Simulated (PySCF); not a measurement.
# GaBr with other numerical set-ups

The method stays; parts of the set-up, such as the basis or the Hamiltonian, are changed.

Program: PySCF 2.14.0. Level of theory: method and basis as typed in the scripts. These are calculated values, not measurements.

6 further runs of the same task are left out: 6 that didn't finish.

### 1 The system as given

GaBr: 2 atoms, charge 0, spin multiplicity 1.

Bond lengths: Ga1–Br2 2.320 Å.

### 2 The run that the others are compared with

The input, input.py:

```python
from pyscf import gto, scf
from pyscf.geomopt.geometric_solver import optimize

mol = gto.M(
    atom='Ga 0 0 0; Br 0 0 2.32',
    basis='sto-3g',
    charge=0,
    spin=0,
    verbose=4,
)
mf = scf.RHF(mol)
mf = mf.newton()
mf.kernel()
mol_eq = optimize(mf, maxsteps=30)
print('optimised geometry (angstrom)')
print(mol_eq.tostring('raw'))
print('orbital energies (hartree):', mf.mo_energy[..., max(0, mol.nelec[1]-3):mol.nelec[0]+3].round(4))
```

On the command line:

```bash
python input.py
```

The log of this run is left out.

It gives: at the starting geometry E(SCF) = -4445.551962 Eh, 6 macro-iterations, optimised bond 2.055 Å in 7 steps; the optimisation lowers the energy by 0.412 eV.

### 3 Cc-pvdz

Variant 1 changes basis set: sto-3g → cc-pvdz.

input.py: that of step 2 with these lines changed.

```diff
@@ -5,3 +5,3 @@
     atom='Ga 0 0 0; Br 0 0 2.32',
-    basis='sto-3g',
+    basis='cc-pvdz',
     charge=0,
```

On the command line:

```bash
python input.py
```

Standard output:

```text
PySCF version 2.14.0

[INPUT] verbose = 4
[INPUT] num. atoms = 2
[INPUT] num. electrons = 66
[INPUT] charge = 0
[INPUT] spin (= nelec alpha-beta = 2S) = 0
[INPUT] symmetry False subgroup None
[INPUT] Mole.unit = angstrom
[INPUT] Symbol           X                Y                Z      unit          X                Y                Z       unit  Magmom
[INPUT]  1 Ga     0.000000000000   0.000000000000   0.000000000000 AA    0.000000000000   0.000000000000   0.000000000000 Bohr   0.0
[INPUT]  2 Br     0.000000000000   0.000000000000   2.320000000000 AA    0.000000000000   0.000000000000   4.384164608991 Bohr   0.0

nuclear repulsion = 247.481583555259
number of shells = 12
number of NR pGTOs = 154
number of NR cGTOs = 54
basis = cc-pvdz
ecp = {}

******** <class 'pyscf.soscf.newton_ah.SecondOrderRHF'> ********
method = SecondOrderRHF
initial guess = minao
damping factor = 0
level_shift factor = 0
DIIS = <class 'pyscf.scf.diis.CDIIS'>
diis_start_cycle = 1
diis_space = 8
diis_damp = 0
SCF conv_tol = 1e-09
SCF conv_tol_grad = None
SCF max_cycles = 50
direct_scf = True
direct_scf_tol = 1e-13
******** <class 'pyscf.scf.hf.RHF'> Newton solver flags ********
SCF tol = 1e-09
conv_tol_grad = None
max. SCF cycles = 50
direct_scf = True
direct_scf_tol = 1e-13
max_cycle_inner = 12
max_stepsize = 0.05
ah_start_tol = 1e+09
ah_level_shift = 0
ah_conv_tol = 1e-12
ah_lindep = 1e-14
ah_start_cycle = 1
ah_max_cycle = 40
ah_grad_trust_region = 2.5
kf_interval = 4
kf_trust_region = 5
canonicalization = True
Set conv_tol_grad to 3.16228e-05
Initial guess from minao.
  HOMO = -0.262468552463927  LUMO = 0.0199067236893314  gap/eV = 7.68382
Initial guess E= -4495.64839967549  |g|= 0.238474
macro= 0  E= -4495.67651208234  delta_E= -0.0281124  |g|= 0.0220032  3 KF 9 JK
macro= 1  E= -4495.67655360811  delta_E= -4.15258e-05  |g|= 0.000599722  2 KF 8 JK
macro= 2  E= -4495.67655360811  delta_E= -2.72848e-12  |g|= 4.58214e-06  1 KF 2 JK
Canonicalize SCF orbitals
macro X = 3  E=-4495.67655360811  |g|= 4.58214e-06  total 7 KF 23 JK
converged SCF energy = -4495.67655360811
Create scanner for <class 'pyscf.grad.rhf.Gradients'>
Create scanner for <class 'pyscf.soscf.newton_ah.SecondOrderRHF'>
input.py

Current date and time:

#|     Arguments passed to driver run_optimizer():      |#
logIni                    <dir>
maxiter                   30
----------------------------------------------------------
Custom engine selected.
Bonds will be generated from interatomic distances less than 1.20 times sum of covalent radii
6 internal coordinates being used (instead of 6 Cartesians)
Internal coordinate system (atoms numbered from 1):
Distance 1-2
Translation-X 1-2
Translation-Y 1-2
Translation-Z 1-2
Rotation-A 1-2
Rotation-B 1-2
Rotation-C 1-2
> ===== Optimization Info: ====
> Job type: Energy minimization
> Maximum number of optimization cycles: 30
> Initial / maximum trust radius (Angstrom): 0.100 / 0.300
> Convergence Criteria:
> Will converge when all 5 criteria are reached:
>  |Delta-E| < 1.00e-06
>  RMS-Grad  < 3.00e-04
>  Max-Grad  < 4.50e-04
>  RMS-Disp  < 1.20e-03
>  Max-Disp  < 1.80e-03
> === End Optimization Info ===

Geometry optimization cycle 1
Cartesian coordinates (Angstrom)
 Atom        New coordinates             dX        dY        dZ
  Ga   0.000000   0.000000   0.000000    0.000000  0.000000  0.000000
  Br   0.000000   0.000000   2.320000    0.000000  0.000000  0.000000

WARN: Mole.unit (angstrom) is changed to Bohr

New geometry
   1 Ga     0.000000000000   0.000000000000   0.000000000000 AA    0.000000000000   0.000000000000   0.000000000000 Bohr
   2 Br     0.000000000000   0.000000000000   2.320000000000 AA    0.000000000000   0.000000000000   4.384164608991 Bohr

******** <class 'pyscf.scf.hf.SecondOrderRHF_Scanner'> ********
method = SecondOrderRHF_Scanner
initial guess = minao
damping factor = 0
level_shift factor = 0
DIIS = <class 'pyscf.scf.diis.CDIIS'>
diis_start_cycle = 1
diis_space = 8
diis_damp = 0
SCF conv_tol = 1e-09
SCF conv_tol_grad = None
SCF max_cycles = 50
direct_scf = True
direct_scf_tol = 1e-13
******** <class 'pyscf.scf.hf.RHF'> Newton solver flags ********
SCF tol = 1e-09
conv_tol_grad = None
max. SCF cycles = 50
direct_scf = True
direct_scf_tol = 1e-13
max_cycle_inner = 12
max_stepsize = 0.05
ah_start_tol = 1e+09
ah_level_shift = 0
ah_conv_tol = 1e-12
ah_lindep = 1e-14
ah_start_cycle = 1
ah_max_cycle = 40
ah_grad_trust_region = 2.5
kf_interval = 4
kf_trust_region = 5
canonicalization = True
Set conv_tol_grad to 3.16228e-05
  HOMO = -0.33912143302001  LUMO = 0.0346041225702383  gap/eV = 10.16959
Initial guess E= -4495.67655360812  |g|= 8.13202e-07
macro= 0  E= -4495.67655360811  delta_E= 7.27596e-12  |g|= 8.13202e-07  1 KF 2 JK
Canonicalize SCF orbitals
macro X = 1  E=-4495.67655360811  |g|= 8.13202e-07  total 2 KF 4 JK
converged SCF energy = -4495.67655360811

******** <class 'pyscf.grad.rhf.Gradients_Scanner'> for <class 'pyscf.scf.hf.SecondOrderRHF_Scanner'> ********
unit = Eh/Bohr
--------------- SecondOrderRHF_Scanner gradients ---------------
         x                y                z
0 Ga     0.0000000000     0.0000000000     0.0184516125
1 Br    -0.0000000000    -0.0000000000    -0.0184516125
----------------------------------------------
cycle 1: E = -4495.67655361  dE = -4495.68  norm(grad) = 0.0260945
Step    0 : Gradient = 1.845e-02/1.845e-02 (rms/max) Energy = -4495.6765536081
Hessian Eigenvalues: 5.00000e-02 5.00000e-02 5.00000e-02 ... 5.00000e-02 5.00000e-02 1.39554e-01

Geometry optimization cycle 2
Cartesian coordinates (Angstrom)
 Atom        New coordinates             dX        dY        dZ
  Ga  -0.000000  -0.000000  -0.034984   -0.000000 -0.000000 -0.034984
  Br   0.000000   0.000000   2.354984    0.000000  0.000000  0.034984
New geometry
   1 Ga    -0.000000000000  -0.000000000000  -0.034983610891 AA   -0.000000000000  -0.000000000000  -0.066109443432 Bohr
   2 Br     0.000000000000   0.000000000000   2.354983610893 AA    0.000000000000   0.000000000000   4.450274052427 Bohr

******** <class 'pyscf.scf.hf.SecondOrderRHF_Scanner'> ********
method = SecondOrderRHF_Scanner
initial guess = minao
damping factor = 0
level_shift factor = 0
DIIS = <class 'pyscf.scf.diis.CDIIS'>
diis_start_cycle = 1
diis_space = 8
diis_damp = 0
SCF conv_tol = 1e-09
SCF conv_tol_grad = None
SCF max_cycles = 50
direct_scf = True
direct_scf_tol = 1e-13
******** <class 'pyscf.scf.hf.RHF'> Newton solver flags ********
SCF tol = 1e-09
conv_tol_grad = None
max. SCF cycles = 50
direct_scf = True
direct_scf_tol = 1e-13
max_cycle_inner = 12
max_stepsize = 0.05
ah_start_tol = 1e+09
ah_level_shift = 0
ah_conv_tol = 1e-12
ah_lindep = 1e-14
ah_start_cycle = 1
ah_max_cycle = 40
ah_grad_trust_region = 2.5
kf_interval = 4
kf_trust_region = 5
canonicalization = True
Set conv_tol_grad to 3.16228e-05
  HOMO = -0.350185703559884  LUMO = 0.027649913046448  gap/eV = 10.28143
Initial guess E= -4495.67785245507  |g|= 0.0145821
macro= 0  E= -4495.67794097255  delta_E= -8.85175e-05  |g|= 0.0003279  2 KF 8 JK
macro= 1  E= -4495.67794097253  delta_E= 1.45519e-11  |g|= 7.15191e-06  1 KF 2 JK
Canonicalize SCF orbitals
macro X = 2  E=-4495.67794097253  |g|= 7.15191e-06  total 4 KF 13 JK
converged SCF energy = -4495.67794097253

******** <class 'pyscf.grad.rhf.Gradients_Scanner'> for <class 'pyscf.scf.hf.SecondOrderRHF_Scanner'> ********
unit = Eh/Bohr
--------------- SecondOrderRHF_Scanner gradients ---------------
         x                y                z
0 Ga     0.0000000000    -0.0000000000     0.0032156872
1 Br    -0.0000000000     0.0000000000    -0.0032156872
----------------------------------------------
cycle 2: E = -4495.67794097  dE = -0.00138736  norm(grad) = 0.00454767
Step    1 : Displace = 3.498e-02/3.498e-02 (rms/max) Trust = 1.000e-01 (=) Grad = 3.216e-03/3.216e-03 (rms/max) E (change) = -4495.6779409725 (-1.387e-03) Quality = 1.137
Hessian Eigenvalues: 5.00000e-02 5.00000e-02 5.00000e-02 ... 5.00000e-02 5.00000e-02 1.15233e-01

Geometry optimization cycle 3
Cartesian coordinates (Angstrom)
 Atom        New coordinates             dX        dY        dZ
  Ga  -0.000000  -0.000000  -0.042367   -0.000000  0.000000 -0.007384
  Br   0.000000   0.000000   2.362367    0.000000 -0.000000  0.007384
New geometry
   1 Ga    -0.000000000000  -0.000000000000  -0.042367235163 AA   -0.000000000000  -0.000000000000  -0.080062471113 Bohr
   2 Br     0.000000000000   0.000000000000   2.362367235164 AA    0.000000000000   0.000000000000   4.464227080106 Bohr

******** <class 'pyscf.scf.hf.SecondOrderRHF_Scanner'> ********
method = SecondOrderRHF_Scanner
initial guess = minao
damping factor = 0
level_shift factor = 0
DIIS = <class 'pyscf.scf.diis.CDIIS'>
diis_start_cycle = 1
diis_space = 8
diis_damp = 0
SCF conv_tol = 1e-09
SCF conv_tol_grad = None
SCF max_cycles = 50
direct_scf = True
direct_scf_tol = 1e-13
******** <class 'pyscf.scf.hf.RHF'> Newton solver flags ********
SCF tol = 1e-09
conv_tol_grad = None
max. SCF cycles = 50
direct_scf = True
direct_scf_tol = 1e-13
max_cycle_inner = 12
max_stepsize = 0.05
ah_start_tol = 1e+09
ah_level_shift = 0
ah_conv_tol = 1e-12
ah_lindep = 1e-14
ah_start_cycle = 1
ah_max_cycle = 40
ah_grad_trust_region = 2.5
kf_interval = 4
kf_trust_region = 5
canonicalization = True
Set conv_tol_grad to 3.16228e-05
  HOMO = -0.345289741336529  LUMO = 0.0289539155273996  gap/eV = 10.18369
Initial guess E= -4495.67798860157  |g|= 0.00299286
macro= 0  E= -4495.67799234517  delta_E= -3.7436e-06  |g|= 6.56434e-05  2 KF 7 JK
macro= 1  E= -4495.67799234518  delta_E= -1.09139e-11  |g|= 6.98319e-06  1 KF 2 JK
Canonicalize SCF orbitals
macro X = 2  E=-4495.67799234518  |g|= 6.98319e-06  total 4 KF 12 JK
converged SCF energy = -4495.67799234518

******** <class 'pyscf.grad.rhf.Gradients_Scanner'> for <class 'pyscf.scf.hf.SecondOrderRHF_Scanner'> ********
unit = Eh/Bohr
--------------- SecondOrderRHF_Scanner gradients ---------------
         x                y                z
0 Ga     0.0000000000    -0.0000000000     0.0004925126
1 Br    -0.0000000000     0.0000000000    -0.0004925126
----------------------------------------------
cycle 3: E = -4495.67799235  dE = -5.13726e-05  norm(grad) = 0.000696518
Step    2 : Displace = 7.384e-03/7.384e-03 (rms/max) Trust = 1.414e-01 (+) Grad = 4.925e-04/4.925e-04 (rms/max) E (change) = -4495.6779923452 (-5.137e-05) Quality = 1.145
Hessian Eigenvalues: 5.00000e-02 5.00000e-02 5.00000e-02 ... 5.00000e-02 5.00000e-02 9.75836e-02

Geometry optimization cycle 4
Cartesian coordinates (Angstrom)
 Atom        New coordinates             dX        dY        dZ
  Ga  -0.000000  -0.000000  -0.043703   -0.000000  0.000000 -0.001335
  Br   0.000000   0.000000   2.363703    0.000000 -0.000000  0.001335
New geometry
   1 Ga    -0.000000000000  -0.000000000000  -0.043702635390 AA   -0.000000000000  -0.000000000000  -0.082586011809 Bohr
   2 Br     0.000000000000   0.000000000000   2.363702635395 AA    0.000000000000   0.000000000000   4.466750620810 Bohr

******** <class 'pyscf.scf.hf.SecondOrderRHF_Scanner'> ********
method = SecondOrderRHF_Scanner
initial guess = minao
damping factor = 0
level_shift factor = 0
DIIS = <class 'pyscf.scf.diis.CDIIS'>
diis_start_cycle = 1
diis_space = 8
diis_damp = 0
SCF conv_tol = 1e-09
SCF conv_tol_grad = None
SCF max_cycles = 50
direct_scf = True
direct_scf_tol = 1e-13
******** <class 'pyscf.scf.hf.RHF'> Newton solver flags ********
SCF tol = 1e-09
conv_tol_grad = None
max. SCF cycles = 50
direct_scf = True
direct_scf_tol = 1e-13
max_cycle_inner = 12
max_stepsize = 0.05
ah_start_tol = 1e+09
ah_level_shift = 0
ah_conv_tol = 1e-12
ah_lindep = 1e-14
ah_start_cycle = 1
ah_max_cycle = 40
ah_grad_trust_region = 2.5
kf_interval = 4
kf_trust_region = 5
canonicalization = True
Set conv_tol_grad to 3.16228e-05
  HOMO = -0.344164537202757  LUMO = 0.0292818899258198  gap/eV = 10.16199
Initial guess E= -4495.67799350538  |g|= 0.000537922
macro= 0  E= -4495.67799362639  delta_E= -1.21008e-07  |g|= 0.000537922  1 KF 4 JK
macro= 1  E= -4495.67799362638  delta_E= 6.36646e-12  |g|= 1.18366e-05  1 KF 2 JK
Canonicalize SCF orbitals
macro X = 2  E=-4495.67799362638  |g|= 1.18366e-05  total 3 KF 9 JK
converged SCF energy = -4495.67799362638

******** <class 'pyscf.grad.rhf.Gradients_Scanner'> for <class 'pyscf.scf.hf.SecondOrderRHF_Scanner'> ********
unit = Eh/Bohr
--------------- SecondOrderRHF_Scanner gradients ---------------
         x                y                z
0 Ga     0.0000000000     0.0000000000     0.0000162854
1 Br    -0.0000000000    -0.0000000000    -0.0000162854
----------------------------------------------
cycle 4: E = -4495.67799363  dE = -1.2812e-06  norm(grad) = 2.3031e-05
Step    3 : Displace = 1.335e-03/1.335e-03 (rms/max) Trust = 2.000e-01 (+) Grad = 1.629e-05/1.629e-05 (rms/max) E (change) = -4495.6779936264 (-1.281e-06) Quality = 1.031
Hessian Eigenvalues: 5.00000e-02 5.00000e-02 5.00000e-02 ... 5.00000e-02 5.00000e-02 9.43569e-02

Geometry optimization cycle 5
Cartesian coordinates (Angstrom)
 Atom        New coordinates             dX        dY        dZ
  Ga  -0.000000  -0.000000  -0.043748   -0.000000 -0.000000 -0.000046
  Br   0.000000   0.000000   2.363748    0.000000  0.000000  0.000046
New geometry
   1 Ga    -0.000000000000  -0.000000000000  -0.043748301648 AA   -0.000000000000  -0.000000000000  -0.082672308529 Bohr
   2 Br     0.000000000000   0.000000000000   2.363748301650 AA    0.000000000000   0.000000000000   4.466836917524 Bohr

******** <class 'pyscf.scf.hf.SecondOrderRHF_Scanner'> ********
method = SecondOrderRHF_Scanner
initial guess = minao
damping factor = 0
level_shift factor = 0
DIIS = <class 'pyscf.scf.diis.CDIIS'>
diis_start_cycle = 1
diis_space = 8
diis_damp = 0
SCF conv_tol = 1e-09
SCF conv_tol_grad = None
SCF max_cycles = 50
direct_scf = True
direct_scf_tol = 1e-13
******** <class 'pyscf.scf.hf.RHF'> Newton solver flags ********
SCF tol = 1e-09
conv_tol_grad = None
max. SCF cycles = 50
direct_scf = True
direct_scf_tol = 1e-13
max_cycle_inner = 12
max_stepsize = 0.05
ah_start_tol = 1e+09
ah_level_shift = 0
ah_conv_tol = 1e-12
ah_lindep = 1e-14
ah_start_cycle = 1
ah_max_cycle = 40
ah_grad_trust_region = 2.5
kf_interval = 4
kf_trust_region = 5
canonicalization = True
Set conv_tol_grad to 3.16228e-05
  HOMO = -0.343901819805906  LUMO = 0.0293797714557285  gap/eV = 10.15751
Initial guess E= -4495.67799362768  |g|= 1.83759e-05
macro= 0  E= -4495.67799362783  delta_E= -1.48248e-10  |g|= 1.83759e-05  1 KF 3 JK
Canonicalize SCF orbitals
macro X = 1  E=-4495.67799362783  |g|= 1.83759e-05  total 2 KF 5 JK
converged SCF energy = -4495.67799362783

******** <class 'pyscf.grad.rhf.Gradients_Scanner'> for <class 'pyscf.scf.hf.SecondOrderRHF_Scanner'> ********
unit = Eh/Bohr
--------------- SecondOrderRHF_Scanner gradients ---------------
         x                y                z
0 Ga     0.0000000000     0.0000000000    -0.0000000620
1 Br    -0.0000000000    -0.0000000000     0.0000000620
----------------------------------------------
cycle 5: E = -4495.67799363  dE = -1.44973e-09  norm(grad) = 8.76895e-08
Step    4 : Displace = 4.567e-05/4.567e-05 (rms/max) Trust = 2.828e-01 (+) Grad = 6.201e-08/6.201e-08 (rms/max) E (change) = -4495.6779936278 (-1.450e-09) Quality = 1.032
Hessian Eigenvalues: 5.00000e-02 5.00000e-02 5.00000e-02 ... 5.00000e-02 5.00000e-02 9.43569e-02
Converged! =D

    #| If this code has benefited your research, please support us by citing: |#
    #| Wang, L.-P.; Song, C.C. (2016) "Geometry optimization made simple with |#
    #| translation and rotation coordinates", J. Chem, Phys. 144, 214108.     |#
    #|                                     |#
optimised geometry (angstrom)
Ga         -0.00000000       -0.00000000       -0.04374830
Br          0.00000000        0.00000000        2.36374830
orbital energies (hartree): [-0.4104 -0.4104 -0.3391  0.0346  0.0346  0.123 ]
```

It took 24 s on 1 thread, shared host.

This run: at the starting geometry E(SCF) = -4495.676554 Eh, 3 macro-iterations, optimised bond 2.407 Å in 5 steps; the optimisation lowers the energy by 0.039 eV.

Relaxation path:

```csv
step,energy from step 1 (hartree)
1,0.000000
2,-0.001387
3,-0.001439
4,-0.001440
5,-0.001440
```

The bond:

| bond | before (Å) | after (Å) | change (Å) |
| --- | --- | --- | --- |
| Ga1–Br2 | 2.320 | 2.407 | +0.087 |

(Part 1 of 4 ends here.)
